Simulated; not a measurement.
# In2B: one candidate structure, part 2 of 3

Where does In2B go from the start given, quartz type (P3_121, No. 152)?

DFT PBE, scalar-relativistic, plane waves, PAW. Earlier steps stand in the parts before.

## Step 3: Rough relaxation on the coarse mesh

input.yaml

```yaml
crystal:
  lattice:
    - [5.995719399, 0.0, 0.0]
    - [-2.9978596995, 5.1924453135, 0.0]
    - [0.0, 0.0, 6.5961472367]
  atoms:
    - { symbol: In, position: [0.415, 0.272, 0.213] }
    - { symbol: In, position: [0.728, 0.143, 0.5463333333] }
    - { symbol: In, position: [0.857, 0.585, 0.8796666667] }
    - { symbol: In, position: [0.272, 0.415, 0.787] }
    - { symbol: In, position: [0.143, 0.728, 0.4536666667] }
    - { symbol: In, position: [0.585, 0.857, 0.1203333333] }
    - { symbol: B, position: [0.465, 0.0, 0.3333333333] }
    - { symbol: B, position: [0.0, 0.465, 0.6666666667] }
    - { symbol: B, position: [0.535, 0.535, 0.0] }
basis:
  ecutwfc: 420
kpoints:
  mp_grid: { grid: [3, 3, 4] }
hamiltonian:
  xc: pbe
scf:
  occupations: { method: gaussian, width: 0.1 }
  lower_state_search: "off"
output:
  forces: true
  stress: true
  eigenvalues: true
relax:
  adjacent_minimum: "off"
  f_tol: 0.04
  max_steps: 70
  cell: { stress_tol: 0.4 }
```

Started as:

```
dft run input.yaml --threads 1 --pin off --max-ram 2560MiB --backend cpu --events-out ev --progress --plain --runs-dir out
```

Output:

```text
Warning: RAYON_NUM_THREADS=1 ignored (pool sized by the plan → 1); use --threads N
Engine: dft, aarch64-unknown-linux-gnu
Pseudopotentials: kind: paw
Pseudopotential: In, paw, valence charge 13, recommended cutoff 420 eV (normal), In.paw
Pseudopotential: B, paw, valence charge 3, recommended cutoff 420 eV (normal), B.paw
Functional definition: PBE
  parameter kappa = 0.804
  parameter beta = 0.06672455060314922
  exchange = pbe_x(kappa = kappa, mu = beta*pi^2/3)
  correlation = pbe_c(beta = beta)
Crystal: 9 atoms, lattice volume = 205.354 Å³
Basis set: ecut = 420 eV, 3977 PW (Γ), exchange–correlation on 90×90×90 points (8 copies of the dense FFT grid, shifted against one another)
Bands: 53, of which v1, the nominal top of the filled ones, is band 44 counted from 1 (43 counted from 0)
Symmetry: 6 space group operations
Space group: P3121 (ITA 152), of the structure as read, at distance tolerance 5.9e-5 Å
k-points: 10 of 36 (time reversal used)
Non-local potential: In, projectors of the file, l = 0: 2, l = 1: 2, l = 2: 2, l = 3: 2
Non-local potential: B, projectors of the file, l = 0: 2, l = 1: 2, l = 2: 1
PAW form: soft (Blöchl's): semilocal exchange-correlation on the pseudo side does not see the compensation charge
PAW one-centre angular grid: In, 590 points (default); XC on 64 Gauss nodes
PAW one-centre angular grid: B, 110 points (default); XC on 64 Gauss nodes
Initial density: superposition of atomic densities (neutral atoms: chi_scale 0, normalization atom), corrected by the library's trained network
Initial wavefunctions: pseudopotential atomic-orbital guess
Functional: x = pbe(κ = 0.804, μ = 0.2195149727645171), c = pbe(β = 0.06672455060314922)
SCF iter   1: F=—  HF=-34041.075449 eV  |F-HF|=—  |Δ(HF+E_count)|=         —  Δρ=3.65e-3  dr2=3.33e-2  ethr=1.77e-3  ⟨swp⟩=9.0  Hψ=2208  notcnv=0
preconditioner: auto → Resta (q_TF=auto, 2.364 Å⁻¹)  ε∞=3.8  [insulator: Δε(μ)=0.110 eV  Ē_g=14.414 eV  σ=0.100 eV  W_gap=0.55  n_scr=52 (ndim 8)  ℏωp=24.2 eV  f_vac=0.000  D(μ)=6.40/eV (n_scr^D=52)  ε∞_Penn≈3.8]
SCF iter   2: F=—  HF=-34041.073763 eV  |F-HF|=—  |Δ(HF+E_count)|=   1.69e-3  Δρ=1.98e-3  dr2=1.01e-2  ethr=3.83e-5  ⟨swp⟩=2.9  Hψ=1059  notcnv=0  defer=2
SCF iter   3: F=—  HF=-34041.073717 eV  |F-HF|=—  |Δ(HF+E_count)|=   4.53e-5  Δρ=5.32e-4  dr2=8.26e-4  ethr=1.16e-5  ⟨swp⟩=3.0  Hψ=982  notcnv=0  defer=2
SCF iter   4: F=—  HF=-34041.073744 eV  |F-HF|=—  |Δ(HF+E_count)|=   2.63e-5  Δρ=1.49e-4  dr2=6.70e-5  ethr=9.49e-7  ⟨swp⟩=2.0  Hψ=936  notcnv=0  defer=2
SCF iter   5: F=—  HF=-34041.073832 eV  |F-HF|=—  |Δ(HF+E_count)|=   8.82e-5  Δρ=5.09e-5  dr2=5.74e-6  ethr=7.70e-8  ⟨swp⟩=2.1  Hψ=644  notcnv=0  defer=2
SCF iter   6: F=—  HF=-34041.073836 eV  |F-HF|=—  |Δ(HF+E_count)|=   4.45e-6  Δρ=1.22e-5  dr2=4.94e-7  ethr=6.60e-9  ⟨swp⟩=3.7  Hψ=1056  notcnv=0  defer=2
SCF iter   7: F=-34041.073837 eV  HF=-34041.073837 eV  |F-HF|=6.55e-9  |Δ(HF+E_count)|=   9.75e-8  Δρ=3.57e-6  dr2=2.65e-8  ethr=1.15e-10  ⟨swp⟩=12.5  Hψ=2542  notcnv=0
SCF 1 converged in 7 iterations: F = -34041.073837 eV  dr2 = 2.65e-8
relax step   1: F+E_penalty+E_count = -34041.07383655 eV  Δ(F+E_penalty+E_count) = +0.000e0 eV  max|allowed force component| = 1.898e0 eV/Å  Δτ_max = 0.0000 Å  P = +27.196 GPa  Ω = 205.354 Å³  (7 SCF iters, dr2 threshold 1.00e-7 eV, accepted)
Crystal: 9 atoms, lattice volume = 236.586 Å³
Basis set: ecut = 420 eV, 4667 PW (Γ), exchange–correlation on 90×90×90 points (8 copies of the dense FFT grid, shifted against one another)
Initial density: handed on by an earlier stage of this run
Initial wavefunctions: those handed on with the density
SCF iter   1: F=—  HF=-34045.933679 eV  |F-HF|=—  |Δ(HF+E_count)|=         —  Δρ=2.30e-2  dr2=2.93e0  ethr=3.10e-3  ⟨swp⟩=8.7  Hψ=2418  notcnv=0
preconditioner: auto → LDOS  [metal: Δε(μ)=0.048 eV  Ē_g=13.923 eV  σ=0.100 eV  W_gap=0.26  n_scr=58 (ndim 8)  ℏωp=22.5 eV  f_vac=0.027  D(μ)=6.53/eV (n_scr^D=52)  β→1.0]
SCF iter   2: F=—  HF=-34045.185844 eV  |F-HF|=—  |Δ(HF+E_count)|=   7.48e-1  Δρ=7.49e-3  dr2=1.01e-1  ethr=3.10e-3  ⟨swp⟩=3.4  Hψ=982  notcnv=0  defer=33
SCF iter   3: F=—  HF=-34045.191018 eV  |F-HF|=—  |Δ(HF+E_count)|=   5.17e-3  Δρ=4.40e-3  dr2=5.62e-2  ethr=1.16e-4  ⟨swp⟩=2.0  Hψ=994  notcnv=0  defer=33
SCF iter   4: F=—  HF=-34045.171183 eV  |F-HF|=—  |Δ(HF+E_count)|=   1.98e-2  Δρ=6.27e-4  dr2=1.68e-3  ethr=6.46e-5  ⟨swp⟩=2.0  Hψ=945  notcnv=0  defer=33
SCF iter   5: F=—  HF=-34045.171340 eV  |F-HF|=—  |Δ(HF+E_count)|=   1.57e-4  Δρ=2.29e-4  dr2=1.70e-4  ethr=1.93e-6  ⟨swp⟩=2.6  Hψ=1012  notcnv=0  defer=33
SCF iter   6: F=—  HF=-34045.171417 eV  |F-HF|=—  |Δ(HF+E_count)|=   7.66e-5  Δρ=9.39e-5  dr2=2.95e-5  ethr=1.95e-7  ⟨swp⟩=2.0  Hψ=968  notcnv=0  defer=33
SCF iter   7: F=—  HF=-34045.171425 eV  |F-HF|=—  |Δ(HF+E_count)|=   8.40e-6  Δρ=1.96e-5  dr2=1.03e-6  ethr=3.39e-8  ⟨swp⟩=2.5  Hψ=918  notcnv=0  defer=33
SCF iter   8: F=-34045.171426 eV  HF=-34045.171426 eV  |F-HF|=7.28e-8  |Δ(HF+E_count)|=   9.28e-7  Δρ=5.13e-6  dr2=7.33e-8  ethr=1.03e-9  ⟨swp⟩=13.8  Hψ=2332  notcnv=0
SCF 2 converged in 8 iterations: F = -34045.171426 eV  dr2 = 7.33e-8
relax step   2: F+E_penalty+E_count = -34045.17142610 eV  Δ(F+E_penalty+E_count) = -4.098e0 eV  max|allowed force component| = 8.279e-1 eV/Å  Δτ_max = 0.0588 Å  P = +10.745 GPa  Ω = 236.586 Å³  energy of the carried Pulay correction = -1.626e-2 eV  (8 SCF iters, dr2 threshold 9.00e-7 eV, accepted)
Crystal: 9 atoms, lattice volume = 258.124 Å³
Basis set: ecut = 420 eV, 5051 PW (Γ), exchange–correlation on 90×90×90 points (8 copies of the dense FFT grid, shifted against one another)
iter 1 solved again at ethr=2.38e-3 eV; its pass at ethr=3.10e-3 eV (dr2=2.07e0 eV) is discarded
SCF iter   1: F=—  HF=-34047.163745 eV  |F-HF|=—  |Δ(HF+E_count)|=         —  Δρ=1.92e-2  dr2=2.06e0  ethr=2.38e-3  ⟨swp⟩=1.0  Hψ=3019  notcnv=0
preconditioner: auto → LDOS  [metal: Δε(μ)=0.067 eV  Ē_g=13.545 eV  σ=0.100 eV  W_gap=0.37  n_scr=58 (ndim 8)  ℏωp=21.6 eV  f_vac=0.023  D(μ)=4.53/eV (n_scr^D=22)  β→1.0]
SCF iter   2: F=—  HF=-34046.770650 eV  |F-HF|=—  |Δ(HF+E_count)|=   3.93e-1  Δρ=1.07e-2  dr2=4.51e-1  ethr=2.37e-3  ⟨swp⟩=3.9  Hψ=1163  notcnv=0
SCF iter   3: F=—  HF=-34046.648858 eV  |F-HF|=—  |Δ(HF+E_count)|=   1.22e-1  Δρ=3.02e-3  dr2=3.44e-2  ethr=5.19e-4  ⟨swp⟩=3.0  Hψ=1150  notcnv=0  defer=29
SCF iter   4: F=—  HF=-34046.638618 eV  |F-HF|=—  |Δ(HF+E_count)|=   1.02e-2  Δρ=5.43e-4  dr2=1.11e-3  ethr=3.96e-5  ⟨swp⟩=2.0  Hψ=940  notcnv=0  defer=29
SCF iter   5: F=—  HF=-34046.639047 eV  |F-HF|=—  |Δ(HF+E_count)|=   4.29e-4  Δρ=1.71e-4  dr2=1.04e-4  ethr=1.27e-6  ⟨swp⟩=3.0  Hψ=997  notcnv=0  defer=29
SCF iter   6: F=—  HF=-34046.639130 eV  |F-HF|=—  |Δ(HF+E_count)|=   8.38e-5  Δρ=7.38e-5  dr2=1.45e-5  ethr=1.19e-7  ⟨swp⟩=2.0  Hψ=943  notcnv=0  defer=29
SCF iter   7: F=-34046.639134 eV  HF=-34046.639133 eV  |F-HF|=3.33e-7  |Δ(HF+E_count)|=   2.92e-6  Δρ=1.34e-5  dr2=7.89e-7  ethr=1.03e-9  ⟨swp⟩=10.4  Hψ=2626  notcnv=0
SCF 3 converged in 7 iterations: F = -34046.639134 eV  dr2 = 7.89e-7
relax step   3: F+E_penalty+E_count = -34046.63913370 eV  Δ(F+E_penalty+E_count) = -1.468e0 eV  max|allowed force component| = 6.557e-1 eV/Å  Δτ_max = 0.1702 Å  P = +2.591 GPa  Ω = 258.124 Å³  energy of the carried Pulay correction = -2.621e-2 eV  (7 SCF iters, dr2 threshold 9.00e-7 eV, accepted)
[... from here on, the SCF cycles and remarks between the steps are left out ...]
relax step   4: F+E_penalty+E_count = -34047.03092319 eV  Δ(F+E_penalty+E_count) = -3.918e-1 eV  max|allowed force component| = 5.407e-1 eV/Å  Δτ_max = 0.2000 Å  P = -0.175 GPa  Ω = 264.924 Å³  energy of the carried Pulay correction = -2.916e-2 eV  (8 SCF iters, dr2 threshold 9.00e-7 eV, accepted)
relax step   5: F+E_penalty+E_count = -34047.27483989 eV  Δ(F+E_penalty+E_count) = -2.439e-1 eV  max|allowed force component| = 2.590e-1 eV/Å  Δτ_max = 0.1919 Å  P = -2.091 GPa  Ω = 266.110 Å³  energy of the carried Pulay correction = -2.967e-2 eV  (7 SCF iters, dr2 threshold 9.00e-7 eV, accepted)
relax step   6: F+E_penalty+E_count = -34047.36495096 eV  Δ(F+E_penalty+E_count) = -9.011e-2 eV  max|allowed force component| = 2.442e-1 eV/Å  Δτ_max = 0.1932 Å  P = -2.741 GPa  Ω = 259.894 Å³  energy of the carried Pulay correction = -2.698e-2 eV  (6 SCF iters, dr2 threshold 9.00e-7 eV, accepted)
relax step   7: F+E_penalty+E_count = -34047.52600967 eV  Δ(F+E_penalty+E_count) = -1.611e-1 eV  max|allowed force component| = 3.977e-2 eV/Å  Δτ_max = 0.0553 Å  P = -1.561 GPa  Ω = 251.739 Å³  energy of the carried Pulay correction = -2.335e-2 eV  (6 SCF iters, dr2 threshold 9.00e-7 eV, accepted)
relax step   8: F+E_penalty+E_count = -34047.72150053 eV  Δ(F+E_penalty+E_count) = -1.955e-1 eV  max|allowed force component| = 7.232e-2 eV/Å  Δτ_max = 0.0769 Å  P = -1.000 GPa  Ω = 239.140 Å³  energy of the carried Pulay correction = -1.749e-2 eV  (6 SCF iters, dr2 threshold 9.00e-7 eV, accepted)
relax step   9: F+E_penalty+E_count = -34047.86715323 eV  Δ(F+E_penalty+E_count) = -1.457e-1 eV  max|allowed force component| = 6.470e-2 eV/Å  Δτ_max = 0.0878 Å  P = -0.239 GPa  Ω = 225.255 Å³  energy of the carried Pulay correction = -1.063e-2 eV  (6 SCF iters, dr2 threshold 9.00e-7 eV, accepted)
relax step  10: F+E_penalty+E_count = -34047.89236462 eV  Δ(F+E_penalty+E_count) = -2.521e-2 eV  max|allowed force component| = 2.614e-2 eV/Å  Δτ_max = 0.0792 Å  P = +0.094 GPa  Ω = 216.888 Å³  energy of the carried Pulay correction = -6.284e-3 eV  (6 SCF iters, dr2 threshold 5.43e-7 eV, accepted)
relax step  11: F+E_penalty+E_count = -34047.89860923 eV  Δ(F+E_penalty+E_count) = -6.245e-3 eV  max|allowed force component| = 4.259e-2 eV/Å  Δτ_max = 0.0134 Å  P = -0.018 GPa  Ω = 217.235 Å³  energy of the carried Pulay correction = -6.467e-3 eV  (5 SCF iters, dr2 threshold 9.00e-7 eV, accepted)
relax step  12: F+E_penalty+E_count = -34047.90172830 eV  Δ(F+E_penalty+E_count) = -3.119e-3 eV  max|allowed force component| = 2.894e-2 eV/Å  Δτ_max = 0.0225 Å  P = -0.094 GPa  Ω = 216.559 Å³  energy of the carried Pulay correction = -6.109e-3 eV  (5 SCF iters, dr2 threshold 1.13e-7 eV, accepted)
Initial wavefunctions: pseudopotential atomic-orbital guess (no wavefunctions were taken with the density)
iter 1 solved again at ethr=3.84e-8 eV; its pass at ethr=3.10e-3 eV (dr2=3.34e-5 eV) is discarded
SCF iter   1: F=—  HF=-34047.907682 eV  |F-HF|=—  |Δ(HF+E_count)|=         —  Δρ=1.30e-4  dr2=6.20e-6  ethr=3.84e-8  ⟨swp⟩=3.6  Hψ=3784  notcnv=0
preconditioner: auto → LDOS  [insulator: Δε(μ)=0.161 eV  Ē_g=13.558 eV  σ=0.100 eV  W_gap=0.60  n_scr=58 (ndim 8)  ℏωp=23.5 eV  f_vac=0.024  D(μ)=2.12/eV (n_scr^D=8)  ε∞_Penn≈4.0  β→1.0]
SCF iter   2: F=—  HF=-34047.907655 eV  |F-HF|=—  |Δ(HF+E_count)|=   2.68e-5  Δρ=3.88e-5  dr2=2.78e-6  ethr=7.13e-9  ⟨swp⟩=2.0  Hψ=968  notcnv=0
SCF iter   3: F=—  HF=-34047.907654 eV  |F-HF|=—  |Δ(HF+E_count)|=   1.12e-6  Δρ=1.19e-5  dr2=2.39e-7  ethr=3.20e-9  ⟨swp⟩=2.0  Hψ=967  notcnv=0
SCF iter   4: F=—  HF=-34047.907654 eV  |F-HF|=—  |Δ(HF+E_count)|=   5.21e-8  Δρ=1.86e-6  dr2=5.84e-9  ethr=2.74e-10  ⟨swp⟩=2.0  Hψ=966  notcnv=0
SCF iter   5: F=-34047.907654 eV  HF=-34047.907654 eV  |F-HF|=1.02e-10  |Δ(HF+E_count)|=  6.11e-10  Δρ=3.81e-7  dr2=3.23e-10  ethr=6.62e-12  ⟨swp⟩=6.5  Hψ=1899  notcnv=0
SCF 13 converged in 5 iterations: F = -34047.907654 eV  dr2 = 3.23e-10
relax step  13: F+E_penalty+E_count = -34047.90765383 eV  Δ(F+E_penalty+E_count) = -5.926e-3 eV  max|allowed force component| = 2.882e-2 eV/Å  Δτ_max = 0.0000 Å  P = -0.107 GPa  Ω = 216.559 Å³  stress off target by 2.02e-1 GPa  SCF on the basis re-selected at this cell (its energy is not comparable with the rows above)  (5 SCF iters)
basis re-selected at this cell: Δ(F+E_penalty+E_count) = -5.926e-3 eV, ΔP = -0.013 GPa vs the last step (what re-selecting the basis moved, of the pressure what is left beyond the Pulay correction that the steps carried, after the strain that the cell walked since its last selection, with what the two solves' SCF thresholds leave and, on support functions, any second-order correction that the steps lacked; it is no measure of the basis error at this ecutwfc). This SCF's stress stands 2.02e-1 GPa from its target on what of the cell is left free (relax.cell.stress_tol is 4.00e-1 GPa) and its largest allowed force component is 2.88e-2 eV/Å (relax.f_tol is 4.00e-2 eV/Å): within both
SCF converged after 5 iterations
Free energy (F): -34047.907654 eV
Harris-Foulkes:  -34047.907654 eV  (|F-HF|=1.02e-10)
Internal energy: -34047.897044 eV  (E = F + TS)
E sigma→0 (E₀):  -34047.902349 eV
Entropy (-TS):   -0.010610 eV (-1.179 meV/atom)
Fermi energy:    7.476109 eV
--- Per-component energies (eV) ---
  E_band       = -320.407667
  E_kinetic    = 1580.046525
  E_local      = -7832.382643  (includes V_loc(G=0)·N_el)
  E_nonlocal   = 2235.661774
  E_hartree    = 3105.952655
  E_xc         = -1383.115867
  E_vxc        = -702.813414  (∫ρ·V_xc dr)
  E_paw        = -25155.217288  (= ΣΔE_a)
  E_vpaw       = -1812.825778  (= ΣTr[D̂ρ^β])
  E_aug_tail   = 0.000148  (compensation charges beyond the density's cutoff)
  E_ewald      = -6598.842347
  E_smearing   = -0.010610  (= −TS)
  E_closure    = 0.000000  (closes the sum)
  Σ components = -34047.907654   (vs F -34047.907654, Δ=0.00e0)
--- Forces (eV/Å), atoms counted from 1 ---
  atom   1  In    -0.00336282     0.01912511    -0.01598937
  atom   2  In    -0.01488143    -0.01247484    -0.01598937
  atom   3  In     0.01824424    -0.00665027    -0.01598937
  atom   4  In     0.01824424     0.00665027     0.01598937
  atom   5  In    -0.00336282    -0.01912511     0.01598937
  atom   6  In    -0.01488143     0.01247484     0.01598937
  atom   7  B      0.02882415     0.00000000    -0.00000000
  atom   8  B     -0.01441207     0.02496244    -0.00000000
  atom   9  B     -0.01441207    -0.02496244     0.00000000
  max |Σ_I F_I| component: 5.55e-17 eV/Å
--- Stress (GPa, compression-positive) ---
       -0.060328       0.000000      -0.000000
        0.000000      -0.060328      -0.000000
       -0.000000      -0.000000      -0.201660
  P = ⅓ Tr σ = -0.1074 GPa (-1.074 kbar)
--- Band table (eV; the first three rows and the last of 10) ---
  k-point 0: bands = ["-7.1762", "-7.1762", "-7.1348", "-7.1117", "-7.1003", "-7.1003", "-7.0251", "-7.0251", "-7.0020", "-6.9746", "-6.9746", "-6.9248", "-6.9112", "-6.9112", "-6.8775", "-6.8775", "-6.8704", "-6.8622", "-6.8447", "-6.8308", "-6.8308", "-6.8252", "-6.8252", "-6.8114", "-6.7867", "-6.7817", "-6.7817", "-6.7122", "-6.7122", "-6.6688", "-2.1913", "0.5251", "0.5251", "2.4235", "2.4235", "3.3132", "3.6309", "3.6309", "5.4792", "5.9088", "5.9088", "6.0458", "6.1478", "7.1793", "7.7731", "7.7731", "8.1089", "8.1089", "8.6835", "10.5336", "10.5336", "12.9519", "12.9519"]
  k-point 1: bands = ["-7.1364", "-7.1259", "-7.1086", "-7.0855", "-7.0723", "-7.0594", "-7.0202", "-7.0111", "-6.9821", "-6.9693", "-6.9612", "-6.9213", "-6.9208", "-6.9198", "-6.9061", "-6.8985", "-6.8702", "-6.8652", "-6.8630", "-6.8610", "-6.8326", "-6.8260", "-6.8189", "-6.8119", "-6.8059", "-6.7944", "-6.7907", "-6.7511", "-6.7505", "-6.7162", "-1.9896", "-0.4694", "1.1912", "2.4718", "2.6769", "3.2930", "3.6820", "3.7017", "4.7100", "5.3546", "5.4120", "6.0125", "7.0119", "7.2690", "7.7042", "7.7574", "8.8118", "9.3465", "9.7276", "10.3178", "10.4651", "12.0963", "12.3458"]
  k-point 2: bands = ["-7.0746", "-7.0746", "-7.0599", "-7.0594", "-7.0174", "-6.9981", "-6.9962", "-6.9962", "-6.9940", "-6.9940", "-6.9504", "-6.9504", "-6.9285", "-6.9048", "-6.9048", "-6.8919", "-6.8859", "-6.8859", "-6.8727", "-6.8688", "-6.8688", "-6.8589", "-6.8299", "-6.8299", "-6.8114", "-6.8114", "-6.7977", "-6.7851", "-6.7815", "-6.7815", "-1.3930", "-1.3930", "1.4351", "2.8965", "2.8965", "2.9030", "3.3572", "4.1344", "4.1344", "5.3197", "5.3197", "5.4010", "7.3392", "7.3392", "8.3356", "8.4291", "9.2674", "9.2674", "10.1007", "11.0126", "11.0126", "11.9221", "11.9221"]
  k-point 9: bands = ["-7.1115", "-7.0982", "-7.0982", "-7.0138", "-7.0136", "-7.0136", "-7.0004", "-7.0004", "-6.9869", "-6.9661", "-6.9661", "-6.9635", "-6.9406", "-6.9204", "-6.9204", "-6.8990", "-6.8990", "-6.8831", "-6.8683", "-6.8683", "-6.8347", "-6.8311", "-6.8311", "-6.8048", "-6.7916", "-6.7916", "-6.7851", "-6.7851", "-6.7822", "-6.7796", "-0.7130", "-0.4186", "-0.4186", "1.0352", "1.9012", "1.9012", "5.0353", "5.0353", "5.6678", "5.8425", "5.9709", "5.9709", "8.3095", "8.3095", "8.6319", "8.8495", "8.8495", "8.9818", "10.0304", "10.0304", "10.9776", "11.5234", "11.5679"]
--- Relaxed structure (12 steps of the walk, 12 accepted, 1 SCFs on fresh bases) ---
  F+E_penalty+E_count = -34047.90765383 eV   max|allowed force component| = 2.882e-2 eV/Å   (the final SCF, on the basis selected at the relaxed cell)
  cell:  # Å, volume = 216.5591 Å³
    - [6.244627059242828, 2.3487051887577827e-32, 2.1888627523006556e-32]
    - [-3.122313529621414, 5.408005670464002, 4.921235181028387e-19]
    - [9.151351418552036e-33, 6.251619397146863e-19, 6.412579740931371]
  atoms:
    - { symbol: In, position: [0.40871947325411184, 0.3817678978194353, 0.2575104137399379] }
    - { symbol: In, position: [0.6182321021805647, 0.026951575434676613, 0.5908437470732713] }
    - { symbol: In, position: [0.9730484245653233, 0.591280526745888, 0.9241770804066047] }
    - { symbol: In, position: [0.3817678978194353, 0.4087194732541119, 0.742489586260062] }
    - { symbol: In, position: [0.026951575434676633, 0.6182321021805649, 0.4091562529267288] }
    - { symbol: In, position: [0.5912805267458883, 0.9730484245653236, 0.07582291959339545] }
    - { symbol: B, position: [0.34117694607622323, 2.1158782329316834e-18, 0.33333333333333326] }
    - { symbol: B, position: [5.5472618114627356e-17, 0.34117694607622334, 0.6666666666666667] }
    - { symbol: B, position: [0.6588230539237768, 0.6588230539237769, 1.8078619757310535e-18] }
```

Run time: 2.5 min. Hardware: 1 thread of an Arm CPU, shared host; peak memory 0.44 GiB.

Relaxation path:

| step | E - E(step 1) (eV/cell) | largest force component (eV/Å) | pressure (GPa) | volume (Å³) |
| --- | --- | --- | --- | --- |
| 1 | 0.0000 | 1.8982 | 27.20 | 205.35 |
| 2 | -4.0976 | 0.8279 | 10.74 | 236.59 |
| 3 | -5.5653 | 0.6557 | 2.59 | 258.12 |
| 4 | -5.9571 | 0.5407 | -0.18 | 264.92 |
| 5 | -6.2010 | 0.2590 | -2.09 | 266.11 |
| 6 | -6.2911 | 0.2442 | -2.74 | 259.89 |
| 7 | -6.4522 | 0.0398 | -1.56 | 251.74 |
| 8 | -6.6477 | 0.0723 | -1.00 | 239.14 |
| 9 | -6.7933 | 0.0647 | -0.24 | 225.25 |
| 10 | -6.8185 | 0.0261 | 0.09 | 216.89 |
| 11 | -6.8248 | 0.0426 | -0.02 | 217.23 |
| 12 | -6.8279 | 0.0289 | -0.09 | 216.56 |
| 13 | -6.8338 | 0.0288 | -0.11 | 216.56 |

Step 1 is the start. Step 13 repeats the geometry before it on a plane-wave basis chosen anew for that cell, so its energy need not be comparable with the rows above.

|  | before | after | change |
| --- | --- | --- | --- |
| a (Å) | 5.996 | 6.245 | +4.2 % |
| b (Å) | 5.996 | 6.245 | +4.2 % |
| c (Å) | 6.596 | 6.413 | -2.8 % |
| volume (Å³/atom) | 22.82 | 24.06 | +5.5 % |
| shortest distance (Å) | 1.961 | 2.257 | +15.1 % |
| space group (0.01 Å) | P3_121 | P3_121 | same |

The run keeps the 6 symmetry operations of the start, so it could not have lowered the symmetry.

(Part 2 of 3 ends here.)
